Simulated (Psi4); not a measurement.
# AlNH3OF (SMILES [NH2][Al]([OH])[F]) at wB97X-V/cc-pVDZ

What is the energy change on altering one bond length of AlNH3OF at wB97X-V/cc-pVDZ? 

The calculation is run with Psi4 1.11.

**1. Starting point**

The species is AlNH3OF (7 atoms), meant as a singlet with charge 0. As SMILES, `[NH2][Al]([OH])[F]`. The coordinates come from a PBE0-D4/def2-TZVP relaxation. This is one conformer, not always the lowest.

Bond lengths: N1–Al2 1.755 Å, Al2–O3 1.685 Å, Al2–F4 1.644 Å, N1–H5 1.006 Å, N1–H6 1.006 Å, O3–H7 0.954 Å. Angles: N1–Al2–O3 124.9°, N1–Al2–F4 118.1°, O3–Al2–F4 117.0°, Al2–N1–H5 123.7°, Al2–N1–H6 125.7°, Al2–O3–H7 124.9°, H5–N1–H6 110.6°.

**2. The energy at wB97X-V/cc-pVDZ**

Input file alfh3no.xyz:

```xyz
7
AlFH3NO
N     -0.569800     0.926800    -0.530800
Al    -0.133300    -0.630000     0.151800
O      1.368400    -1.004200     0.819000
F     -1.265600    -1.822100     0.146500
H     -1.473200     1.130200    -0.925100
H      0.029600     1.732300    -0.586700
H      2.105200    -0.401000     0.879500
```

Input file alfh3no_ase.py:

```python
import numpy as np
from ase.calculators.psi4 import Psi4
from ase.io import read

mol = read('alfh3no.xyz')
calc = Psi4(atoms=mol, method='wb97x-v', basis='cc-pVDZ', memory='2200MB', num_threads=1, charge=0, multiplicity=1, label='calc')
calc.psi4.set_options({'puream': True, 'e_convergence': 1e-09, 'd_convergence': 1e-08, 'scf_type': 'pk', 'dft_radial_points': 99, 'dft_spherical_points': 590})
mol.calc = calc

print(f'energy: {mol.get_potential_energy():.6f} eV')
```

Started as:

```
python alfh3no_ase.py
```

calc.dat, cut to the lines that bear on the results:

```text
[...]
  Running in c1 symmetry.
[...]
  Nuclear repulsion =  160.681135521526329
[...]
  Multiplicity = 1
[...]
  Nalpha       = 20
  Nbeta        = 20
[...]
    Number of basis functions: 75
[...]
   @RKS iter   1:  -473.74790965797143   -8.49666e-01   1.25095e-02 ADIIS/DIIS
[...]
   @RKS iter  11:  -474.09535345900042   -3.13207e-11   9.79666e-09 DIIS
[...]
    Orbital Energies [Eh]
    ---------------------
    Doubly Occupied:
       1A    -56.093529     2A    -24.723198     3A    -19.210241
       4A    -14.396557     5A     -4.267678     6A     -2.814470
       7A     -2.811578     8A     -2.809813     9A     -1.257828
      10A     -1.101810    11A     -0.958433    12A     -0.619986
      13A     -0.590510    14A     -0.554064    15A     -0.518037
      16A     -0.502095    17A     -0.487899    18A     -0.440396
      19A     -0.430491    20A     -0.366280
[...]
  @RKS Final Energy:  -474.09535345900042
   => Energetics <=
    Nuclear Repulsion Energy =            160.6811355215263291
    One-Electron Energy =                -977.2367160720833681
    Two-Electron Energy =                 375.5435194971292958
    DFT Exchange-Correlation Energy =     -33.2495017528664221
    Empirical Dispersion Energy =           0.0000000000000000
    VV10 Nonlocal Energy =                  0.1662093472937281
    Total Energy =                       -474.0953534590004210
[...]
 Multipole Moments:
 ------------------------------------------------------------------------------------
     Multipole            Electronic (a.u.)      Nuclear  (a.u.)        Total (a.u.)
 ------------------------------------------------------------------------------------
 L = 1.  Multiply by 2.5417464519 to convert [e a0] to [Debye]
 Dipole X            :         -1.6302400            2.1020419            0.4718019
 Dipole Y            :         -3.9375176            5.2268855            1.2893680
 Dipole Z            :          0.7421914           -1.0084989           -0.2663075
 Magnitude           :                                                    1.3985659
[...]
```

The script printed:

```text
energy: -12900.791675 eV
```

Run time: 80 s. Hardware: 1 thread of Intel Xeon Platinum 8488C (Sapphire Rapids), shared host; peak memory 1.1 GiB.

**3. The distorted shape, same level**

Input file alfh3no.json:

```json
{
  "schema_name": "qcschema_input",
  "schema_version": 1,
  "molecule": {
    "schema_name": "qcschema_molecule",
    "schema_version": 2,
    "symbols": ["N", "Al", "O", "F", "H", "H", "H"],
    "geometry": [-0.4348411, 2.42722471, -1.00006196, 0.39002435, -0.51470093, 0.28986509, 3.22782608, -1.22183644, 1.55069036, -2.39163738, -3.44326997, 0.27684488, -2.14201968, 2.811595, -1.74518097, 0.69786074, 3.9493991, -1.10569765, 4.62017628, -0.08195364, 1.66501879],
    "molecular_charge": 0,
    "molecular_multiplicity": 1,
    "fix_symmetry": "c1"
  },
  "driver": "energy",
  "model": {
    "method": "wb97x-v",
    "basis": "cc-pVDZ"
  },
  "keywords": {
    "puream": true,
    "e_convergence": 1e-09,
    "d_convergence": 1e-08,
    "scf_type": "pk",
    "dft_radial_points": 99,
    "dft_spherical_points": 590
  }
}
```

Started as:

```
psi4 --qcschema alfh3no.json -n 1 --memory 2200MB
```

stdout, cut to the lines that bear on the results:

```text
[...]
  Running in c1 symmetry.
[...]
  Nuclear repulsion =  148.353462200496153
[...]
  Multiplicity = 1
[...]
  Nalpha       = 20
  Nbeta        = 20
[...]
    Number of basis functions: 75
[...]
   @RKS iter   1:  -473.67143856649653   -9.68701e-01   1.27180e-02 ADIIS/DIIS
[...]
   @RKS iter  12:  -474.03968105495261   -1.93268e-12   2.46421e-09 DIIS
[...]
    Orbital Energies [Eh]
    ---------------------
    Doubly Occupied:
       1A    -56.140513     2A    -24.666052     3A    -19.228393
       4A    -14.415827     5A     -4.304763     6A     -2.852245
       7A     -2.847942     8A     -2.847296     9A     -1.156398
      10A     -1.119221    11A     -0.975833    12A     -0.633647
      13A     -0.605630    14A     -0.554037    15A     -0.457432
      16A     -0.450944    17A     -0.443110    18A     -0.411185
      19A     -0.410086    20A     -0.382883
[...]
  @RKS Final Energy:  -474.03968105495261
   => Energetics <=
    Nuclear Repulsion Energy =            148.3534622004961534
    One-Electron Energy =                -952.6202642826887086
    Two-Electron Energy =                 363.2344177528671025
    DFT Exchange-Correlation Energy =     -33.1744371063628947
    Empirical Dispersion Energy =           0.0000000000000000
    VV10 Nonlocal Energy =                  0.1671403807357149
    Total Energy =                       -474.0396810549526094
[...]
 Multipole Moments:
 ------------------------------------------------------------------------------------
     Multipole            Electronic (a.u.)      Nuclear  (a.u.)        Total (a.u.)
 ------------------------------------------------------------------------------------
 L = 1.  Multiply by 2.5417464519 to convert [e a0] to [Debye]
 Dipole X            :         -1.5729181            2.4995690            0.9266509
 Dipole Y            :         -3.8276689            5.6454070            1.8177381
 Dipole Z            :          0.7257538           -1.0066382           -0.2808844
 Magnitude           :                                                    2.0595509
[...]
```

The result, in JSON:

```text
{
 "driver": "energy",
 "model": {
  "method": "wb97x-v",
  "basis": "cc-pVDZ"
 },
 "success": true,
 "return_result": -474.0396810549526,
 "properties": {
  "calcinfo_nbasis": 75,
  "calcinfo_nmo": 75,
  "calcinfo_nalpha": 20,
  "calcinfo_nbeta": 20,
  "calcinfo_natom": 7,
  "nuclear_repulsion_energy": 148.35346220049615,
  "return_energy": -474.0396810549526,
  "scf_one_electron_energy": -952.6202642826887,
  "scf_two_electron_energy": 363.2344177528671,
  "scf_vv10_energy": 0.16714038073571494,
  "scf_xc_energy": -33.174437106362895,
  "scf_dipole_moment": [0.926650884409435, 1.8177381376851471, -0.2808843913007777],
  "scf_total_energy": -474.0396810549526,
  "scf_iterations": 12
 }
}
```

Run time: 88 s. Hardware: 1 thread of Intel Xeon Platinum 8488C (Sapphire Rapids), shared host; peak memory 1.1 GiB.

**4. Outcome**

Level: wB97X-V/cc-pVDZ.

```
                                                          quantity          value
                                         first shape: total energy  -474.09535 Eh
                                        first shape: dipole moment         3.55 D
                                          first shape: HOMO energy       -9.97 eV
                                          first shape: LUMO energy        1.99 eV
                                        first shape: HOMO–LUMO gap       11.96 eV
                                     distorted shape: total energy  -474.03968 Eh
                                    distorted shape: dipole moment         5.23 D
                                      distorted shape: HOMO energy      -10.42 eV
                                      distorted shape: LUMO energy        1.06 eV
                                    distorted shape: HOMO–LUMO gap       11.48 eV
energy change with the Al2–F4 bond stretched from 1.644 to 2.137 Å       1.515 eV
```

In words: With the Al2–F4 bond stretched from 1.644 to 2.137 Å the energy rises by 1.51 eV (35 kcal/mol). The first shape isn't relaxed at this level, so the change isn't measured from a minimum.
